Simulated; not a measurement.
# CH₅Ga (built from SMILES [CH3][GaH2]): search for a transition state

Wanted: the transition state of a 1,1-elimination (form H2–H3 and break Ga1–H2, Ga1–H3). The guess is relaxed with those distances held, a saddle search follows, and vibrations and two downhill relaxations check it.

Program: an electronic-structure code, Gaussian basis. Level of theory: PBE0-D4, def2-SVP first, then def2-TZVP. These are calculated values, not measurements.

153 further runs of the same task are left out: 1 that didn't finish, 152 set aside as unsound or not needed.

## Step 1: The starting structure

The guess: 7 atoms, charge 0, spin multiplicity 1.

Atoms are counted from 1 here; the program's logs count them from 0.

Bond lengths: Ga1–C4 2.226 Å, C4–H5 1.097 Å, C4–H6 1.099 Å, C4–H7 1.104 Å. Angles: Ga1–C4–H5 120.8°, Ga1–C4–H6 119.4°, Ga1–C4–H7 99.0°, H5–C4–H6 106.3°, H5–C4–H7 104.4°, H6–C4–H7 104.2°.

Geometry (Å):

```mol
CH5Ga
  3D, bonds by distance, orders not assigned

  7  4  0  0  0  0  0  0  0  0999 V2000
   -1.5900   -0.6141   -0.2836 Ga  0  0
    0.2813   -0.6520   -1.0478 H   0  0
   -0.2360   -1.1891   -1.6733 H   0  0
    0.1861    0.4233    0.5677 C   0  0
    0.9893   -0.1453    1.0530 H   0  0
    0.6774    1.2166   -0.0121 H   0  0
   -0.3081    0.9607    1.3961 H   0  0
  1  4  8  0
  4  5  8  0
  4  6  8  0
  4  7  8  0
M  END
```

Distances that are to change: H2–H3 0.97 Å, Ga1–H2 2.02 Å, Ga1–H3 2.02 Å.

## Step 2: Constrained relaxation of the guess

The input, hold/in.yaml:

```yaml
crystal:
  periodic: [false, false, false]
  atoms:
    - {symbol: Ga, position_ang: [-1.590000, -0.614100, -0.283600]}
    - {symbol: H, position_ang: [0.281300, -0.652000, -1.047800]}
    - {symbol: H, position_ang: [-0.236000, -1.189100, -1.673300]}
    - {symbol: C, position_ang: [0.186100, 0.423300, 0.567700]}
    - {symbol: H, position_ang: [0.989300, -0.145300, 1.053000]}
    - {symbol: H, position_ang: [0.677400, 1.216600, -0.012100]}
    - {symbol: H, position_ang: [-0.308100, 0.960700, 1.396100]}
basis:
  gaussian: {orbitals: def2-SVP}
hamiltonian: {xc: pbe0, dispersion: d4}
relax: {f_tol: 0.08, max_steps: 120, escape_saddle: false, constraints: [{distance: [1, 2]}, {distance: [0, 1]}, {distance: [0, 2]}]}
```

Started as:

```
> dft run in.yaml --threads 2 --pin off --events-out ev --progress --plain --max-ram 4352MiB
```

Further steps of the session: Force constants to start from; Saddle search in the small basis; Saddle search in triple zeta; Checking the order of the point; Relaxing after a step of 0.30 Å one way along the mode; Relaxing after a step of 0.30 Å the other way along the mode.

Q: Predict the outcome of this session. Wanted: imaginary mode; barrier from the start side; barrier from the end side; energy of the step; pairs that change; zero-point energy at the saddle.

The runs gave:

| quantity | value |
| --- | --- |
| imaginary mode | 1303i cm⁻¹ |
| barrier from the start side | 124.8 kJ/mol |
| barrier from the end side | 92.2 kJ/mol |
| energy of the step | +32.6 kJ/mol |
| pairs that change | Ga1–C4 formed, H2–H3 formed, Ga1–H3 broken, H2–C4 broken |
| zero-point energy at the saddle | 1.274 eV |

One imaginary mode, 1303i cm⁻¹, makes this a first-order saddle. The two relaxations don't end on the planned structures: the search found another step. At PBE0-D4/def2-TZVP the electronic barrier is 124.8 kJ/mol, about 50 kT at 298 K, and the step runs 32.6 kJ/mol uphill. With so stiff a mode tunnelling counts: Wigner's rough correction is a factor of 2.6 at 298 K. Lower complexes than these ends may exist.

Timing: 159 of the runs behind this (inputs of 2 to 7 atoms) needed 0.1 to 58 s of wall time each (median 1.6 s), on 2 threads of Arm Neoverse V1. Among them: PBE0-D4/def2-TZVP relaxation (4 runs, 2 to 5 atoms), 0.15 to 4.7 s each; PBE0-D4/def2-SVP (5 runs, 7 atoms), 0.9 to 38 s each; PBE0-D4/def2-TZVP vibrational analysis (7 runs, 2 to 7 atoms), 0.25 to 58 s each; PBE0-D4/def2-TZVP (2 runs, 7 atoms), 20 to 58 s each. This isn't a like-for-like benchmark. The hosts were shared with other jobs. The program was a development build.
